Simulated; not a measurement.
# AlCl3 on Ge(111), underside capped with H: two geometries relaxed, part 2 of 2

Aim: relax the geometries before and after the dissociation, with Cl22 leaving for a neighbouring site, and see whether they are two minima and how far apart in energy. The slab cell is 2×2, and the adsorbate is set down on it by hand.

DFT PBE, plane waves, PAW, scalar-relativistic, no spin polarisation. Earlier steps stand in the parts before.

**5. More of the same log: end point B relaxed**

The log, continued:

```text
preconditioner: auto → Resta (q_TF=auto, 2.176 Å⁻¹)  ε∞=1.8  [insulator: Δε(μ)=0.274 eV  Ē_g=20.874 eV  σ=0.020 eV  W_gap=1.00  n_scr=174 (ndim 8)  ℏωp=18.8 eV  f_vac=0.489  D(μ)=0.00/eV (n_scr^D=0)  ε∞_Penn≈1.8  vacuum switching on, ρ_ref=3.2e-2 e/Å³]
relax step   9: F+E_penalty+E_count = -72559.71917258 eV  Δ(F+E_penalty+E_count) = -3.073e-1 eV  max|allowed force component| = 9.240e-1 eV/Å  Δτ_max = 0.1951 Å  (5 SCF iters, dr2 threshold 1.00e-4 eV, accepted)
preconditioner: auto → Resta (q_TF=auto, 2.176 Å⁻¹)  ε∞=1.8  [insulator: Δε(μ)=0.286 eV  Ē_g=20.895 eV  σ=0.020 eV  W_gap=1.00  n_scr=174 (ndim 8)  ℏωp=18.8 eV  f_vac=0.490  D(μ)=0.00/eV (n_scr^D=0)  ε∞_Penn≈1.8  vacuum switching on, ρ_ref=3.2e-2 e/Å³]
relax step  10: F+E_penalty+E_count = -72560.03172455 eV  Δ(F+E_penalty+E_count) = -3.126e-1 eV  max|allowed force component| = 6.692e-1 eV/Å  Δτ_max = 0.1952 Å  (6 SCF iters, dr2 threshold 1.00e-4 eV, accepted)
preconditioner: auto → Resta (q_TF=auto, 2.176 Å⁻¹)  ε∞=1.8  [insulator: Δε(μ)=0.311 eV  Ē_g=20.909 eV  σ=0.020 eV  W_gap=1.00  n_scr=174 (ndim 8)  ℏωp=18.8 eV  f_vac=0.490  D(μ)=0.00/eV (n_scr^D=0)  ε∞_Penn≈1.8  vacuum switching on, ρ_ref=3.2e-2 e/Å³]
relax step  11: F+E_penalty+E_count = -72560.29147411 eV  Δ(F+E_penalty+E_count) = -2.597e-1 eV  max|allowed force component| = 5.433e-1 eV/Å  Δτ_max = 0.1952 Å  (6 SCF iters, dr2 threshold 1.00e-4 eV, accepted)
preconditioner: auto → Resta (q_TF=auto, 2.176 Å⁻¹)  ε∞=1.8  [insulator: Δε(μ)=0.343 eV  Ē_g=20.914 eV  σ=0.020 eV  W_gap=1.00  n_scr=174 (ndim 8)  ℏωp=18.8 eV  f_vac=0.489  D(μ)=0.00/eV (n_scr^D=0)  ε∞_Penn≈1.8  vacuum switching on, ρ_ref=3.2e-2 e/Å³]
relax step  12: F+E_penalty+E_count = -72560.47610042 eV  Δ(F+E_penalty+E_count) = -1.846e-1 eV  max|allowed force component| = 3.592e-1 eV/Å  Δτ_max = 0.1978 Å  (5 SCF iters, dr2 threshold 1.00e-4 eV, accepted)
preconditioner: auto → Resta (q_TF=auto, 2.176 Å⁻¹)  ε∞=1.8  [insulator: Δε(μ)=0.360 eV  Ē_g=20.917 eV  σ=0.020 eV  W_gap=1.00  n_scr=174 (ndim 8)  ℏωp=18.8 eV  f_vac=0.489  D(μ)=0.00/eV (n_scr^D=0)  ε∞_Penn≈1.8  vacuum switching on, ρ_ref=3.2e-2 e/Å³]
relax step  13: F+E_penalty+E_count = -72560.60556535 eV  Δ(F+E_penalty+E_count) = -1.295e-1 eV  max|allowed force component| = 3.100e-1 eV/Å  Δτ_max = 0.1948 Å  (6 SCF iters, dr2 threshold 5.64e-5 eV, accepted)
preconditioner: auto → Resta (q_TF=auto, 2.176 Å⁻¹)  ε∞=1.8  [insulator: Δε(μ)=0.354 eV  Ē_g=20.910 eV  σ=0.020 eV  W_gap=1.00  n_scr=174 (ndim 8)  ℏωp=18.8 eV  f_vac=0.488  D(μ)=0.00/eV (n_scr^D=0)  ε∞_Penn≈1.8  vacuum switching on, ρ_ref=3.2e-2 e/Å³]
relax step  14: F+E_penalty+E_count = -72560.68955629 eV  Δ(F+E_penalty+E_count) = -8.399e-2 eV  max|allowed force component| = 1.795e-1 eV/Å  Δτ_max = 0.2000 Å  (6 SCF iters, dr2 threshold 4.20e-5 eV, accepted)
preconditioner: auto → Resta (q_TF=auto, 2.176 Å⁻¹)  ε∞=1.8  [insulator: Δε(μ)=0.343 eV  Ē_g=20.910 eV  σ=0.020 eV  W_gap=1.00  n_scr=174 (ndim 8)  ℏωp=18.8 eV  f_vac=0.488  D(μ)=0.00/eV (n_scr^D=0)  ε∞_Penn≈1.8  vacuum switching on, ρ_ref=3.2e-2 e/Å³]
relax step  15: F+E_penalty+E_count = -72560.74296168 eV  Δ(F+E_penalty+E_count) = -5.341e-2 eV  max|allowed force component| = 1.405e-1 eV/Å  Δτ_max = 0.1901 Å  (6 SCF iters, dr2 threshold 1.08e-5 eV, accepted)
preconditioner: auto → Resta (q_TF=auto, 2.176 Å⁻¹)  ε∞=1.8  [insulator: Δε(μ)=0.337 eV  Ē_g=20.910 eV  σ=0.020 eV  W_gap=1.00  n_scr=174 (ndim 8)  ℏωp=18.8 eV  f_vac=0.487  D(μ)=0.00/eV (n_scr^D=0)  ε∞_Penn≈1.8  vacuum switching on, ρ_ref=3.2e-2 e/Å³]
relax step  16: F+E_penalty+E_count = -72560.75911749 eV  Δ(F+E_penalty+E_count) = -1.616e-2 eV  max|allowed force component| = 1.384e-1 eV/Å  Δτ_max = 0.2000 Å  (6 SCF iters, dr2 threshold 6.61e-6 eV, accepted)
preconditioner: auto → Resta (q_TF=auto, 2.176 Å⁻¹)  ε∞=1.8  [insulator: Δε(μ)=0.336 eV  Ē_g=20.900 eV  σ=0.020 eV  W_gap=1.00  n_scr=174 (ndim 8)  ℏωp=18.8 eV  f_vac=0.486  D(μ)=0.00/eV (n_scr^D=0)  ε∞_Penn≈1.8  vacuum switching on, ρ_ref=3.2e-2 e/Å³]
relax step  17: F+E_penalty+E_count = -72560.76555108 eV  Δ(F+E_penalty+E_count) = -6.434e-3 eV  max|allowed force component| = 8.322e-2 eV/Å  Δτ_max = 0.1055 Å  (6 SCF iters, dr2 threshold 1.17e-5 eV, accepted)
preconditioner: auto → Resta (q_TF=auto, 2.176 Å⁻¹)  ε∞=1.8  [insulator: Δε(μ)=0.327 eV  Ē_g=20.897 eV  σ=0.020 eV  W_gap=1.00  n_scr=174 (ndim 8)  ℏωp=18.8 eV  f_vac=0.487  D(μ)=0.00/eV (n_scr^D=0)  ε∞_Penn≈1.8  vacuum switching on, ρ_ref=3.2e-2 e/Å³]
relax step  18: F+E_penalty+E_count = -72560.76720784 eV  Δ(F+E_penalty+E_count) = -1.657e-3 eV  max|allowed force component| = 3.981e-2 eV/Å  Δτ_max = 0.0201 Å  (6 SCF iters, dr2 threshold 2.50e-6 eV, accepted)
preconditioner: auto → Resta (q_TF=auto, 2.176 Å⁻¹)  ε∞=1.8  [insulator: Δε(μ)=0.330 eV  Ē_g=20.900 eV  σ=0.020 eV  W_gap=1.00  n_scr=174 (ndim 8)  ℏωp=18.8 eV  f_vac=0.487  D(μ)=0.00/eV (n_scr^D=0)  ε∞_Penn≈1.8  vacuum switching on, ρ_ref=3.2e-2 e/Å³]
relax step  19: F+E_penalty+E_count = -72560.76737334 eV  Δ(F+E_penalty+E_count) = -1.655e-4 eV  max|allowed force component| = 1.234e-2 eV/Å  Δτ_max = 0.0066 Å  (6 SCF iters, accepted)
Free energy (F): -72560.767373 eV
Harris-Foulkes:  -72560.767373 eV  (|F-HF|=3.43e-9)
Internal energy: -72560.767373 eV  (E = F + TS)
E sigma→0 (E₀):  -72560.767373 eV
Fermi energy:    1.209983 eV
--- Per-component energies (eV) ---
  E_band       = -4175.411151
  E_kinetic    = 2011.734167
  E_local      = -137369.975945  (includes V_loc(G=0)·N_el)
  E_nonlocal   = 3588.079042
  E_hartree    = 66864.837880
  E_xc         = -1535.931999
  E_vxc        = -1457.529704  (∫ρ·V_xc dr)
  E_paw        = -34661.466864  (= ΣΔE_a)
[...]
  E_vpaw       = -4677.398192  (= ΣTr[D̂ρ^β])
  E_aug_tail   = -0.003074  (compensation charges beyond the density's cutoff)
  E_ewald      = 28541.959420
  E_smearing   = -0.000000  (= −TS)
  E_closure    = -0.000000  (closes the sum)
  Σ components = -72560.767373   (vs F -72560.767373, Δ=0.00e0)
--- Forces (eV/Å), atoms counted from 1 ---
  atom   1  H      0.00008187    -0.18673944    -0.08165565
  atom   2  H     -0.00035040    -0.04423947    -0.10252717
  atom   3  H      0.08120405     0.11054334    -0.05882319
  atom   4  H     -0.08123854     0.11054043    -0.05873486
  atom   5  Ge     0.00005606    -0.05281120     0.07039324
  atom   6  Ge    -0.00044517     0.00957910     0.07760959
  atom   7  Ge     0.00965811     0.02739849     0.07713426
  atom   8  Ge    -0.00930808     0.02810399     0.07673909
  atom   9  Ge     0.00007042     0.00090067    -0.00000741
  atom  10  Ge     0.00003751     0.00254201     0.00007629
  atom  11  Ge     0.00071612    -0.00236731     0.00091695
  atom  12  Ge    -0.00110898    -0.00100444     0.00107292
  atom  13  Ge    -0.00078435    -0.00119145    -0.00144150
  atom  14  Ge     0.00106123    -0.00233998    -0.00317233
  atom  15  Ge     0.00012036     0.00262428    -0.00406140
  atom  16  Ge     0.00083082     0.00159257    -0.00274486
  atom  17  Ge    -0.00069249     0.00160738     0.00947501
  atom  18  Ge    -0.00006432    -0.00018407     0.01037483
  atom  19  Ge     0.00037971     0.00160284     0.00179876
  atom  20  Ge     0.00041587     0.00263184     0.00097995
  atom  21  Al    -0.00082814     0.00065751     0.01234311
  atom  22  Cl    -0.00044764    -0.00483423    -0.01146783
  atom  23  Cl    -0.00313289    -0.00141088    -0.00596028
  atom  24  Cl     0.00377284    -0.00304131    -0.00810965
  max |Σ_I F_I| component: 2.08e-4 eV/Å
--- Relaxed structure (19 steps of the walk, 19 accepted, 0 SCFs on fresh bases) ---
  F+E_penalty+E_count = -72560.76737334 eV   max|allowed force component| = 1.234e-2 eV/Å
  atoms:
    - { symbol: H, position: [0.16666666999999996, 0.16666667, 0.05670620999999999] }
    - { symbol: H, position: [0.66666666, 0.16666667, 0.05670620999999999] }
    - { symbol: H, position: [0.16666669000000006, 0.66666666, 0.05670620999999999] }
    - { symbol: H, position: [0.6666666799999998, 0.66666666, 0.05670620999999999] }
    - { symbol: Ge, position: [0.16666666999999996, 0.16666667, 0.14460083] }
    - { symbol: Ge, position: [0.66666666, 0.16666667, 0.14460083] }
    - { symbol: Ge, position: [0.16666669000000006, 0.66666666, 0.14460083] }
    - { symbol: Ge, position: [0.6666666799999998, 0.66666666, 0.14460083] }
    - { symbol: Ge, position: [-0.16603667943222652, 0.3336066195793526, 0.1883753101677413] }
    - { symbol: Ge, position: [0.33242410398921807, 0.3336000414099353, 0.18838941788233124] }
    - { symbol: Ge, position: [-0.16657078729621566, 0.8331367420865972, 0.19069341620689553] }
    - { symbol: Ge, position: [0.33403684276339596, 0.831940856358122, 0.19507837201620115] }
    - { symbol: Ge, position: [-0.16050890846835048, 0.35338395874410566, 0.32650860882772387] }
    - { symbol: Ge, position: [0.30694393810537335, 0.35351732634106914, 0.3265302297090941] }
    - { symbol: Ge, position: [-0.15281164744048356, 0.8055042749813242, 0.33205044356021524] }
    - { symbol: Ge, position: [0.342199551787667, 0.815588016063836, 0.3418214655407595] }
    - { symbol: Ge, position: [-0.010256773610765088, 0.009699717199338917, 0.3601689244400152] }
    - { symbol: Ge, position: [0.500444391874706, 0.009818686908479946, 0.3601501065974197] }
    - { symbol: Ge, position: [0.0031486234221785037, 0.4934891305091114, 0.4069037682153488] }
    - { symbol: Ge, position: [0.5151008966001267, 0.46973927978173885, 0.38089211604240086] }
    - { symbol: Al, position: [0.602990378399474, 0.29410936500894314, 0.5045280633212865] }
    - { symbol: Cl, position: [0.5453021154199399, 0.4095286661258797, 0.6152757104249331] }
    - { symbol: Cl, position: [0.49702224358932945, 0.07507225759204195, 0.49885313448891627] }
    - { symbol: Cl, position: [0.9279686122845126, 0.07517506267875616, 0.4988870570858217] }
```

It took 2.2 min on 4 threads of Arm Neoverse V2, shared host; peak memory 2.8 GiB.

Step by step:

| step | energy from step 1 (eV/cell) | largest force component (eV/Å) |
| --- | --- | --- |
| 1 | 0.0000 | 2.1841 |
| 2 | -1.1742 | 1.3909 |
| 3 | -1.7448 | 0.7731 |
| 4 | -2.1738 | 0.4089 |
| 5 | -2.4252 | 0.4343 |
| 6 | -2.6563 | 0.4621 |
| 7 | -2.9180 | 0.7455 |
| 8 | -3.2352 | 0.9595 |
| 9 | -3.5425 | 0.9240 |
| 10 | -3.8550 | 0.6692 |
| 11 | -4.1148 | 0.5433 |
| 12 | -4.2994 | 0.3592 |
| 13 | -4.4289 | 0.3100 |
| 14 | -4.5129 | 0.1795 |
| 15 | -4.5663 | 0.1405 |
| 16 | -4.5824 | 0.1384 |
| 17 | -4.5889 | 0.0832 |
| 18 | -4.5905 | 0.0398 |
| 19 | -4.5907 | 0.0123 |

Step 1 is the start. 8 atoms are held fixed.

The atom that moved most is Cl22, by 2.40 Å.

**6. Summary of results**

This closing draws on all 2 parts.

| quantity | value |
| --- | --- |
| end A | 16 moves, 4.690 eV lower |
| end B | 18 moves, 4.591 eV lower |
| largest difference between the ends | 0.01 Å |
| end B relative to end A | -0.000 eV |

What this shows: Both starts fell into the same minimum (no atom differs by more than 0.01 Å), so from this start no second minimum was found and no band was run; another arrangement could still be one.
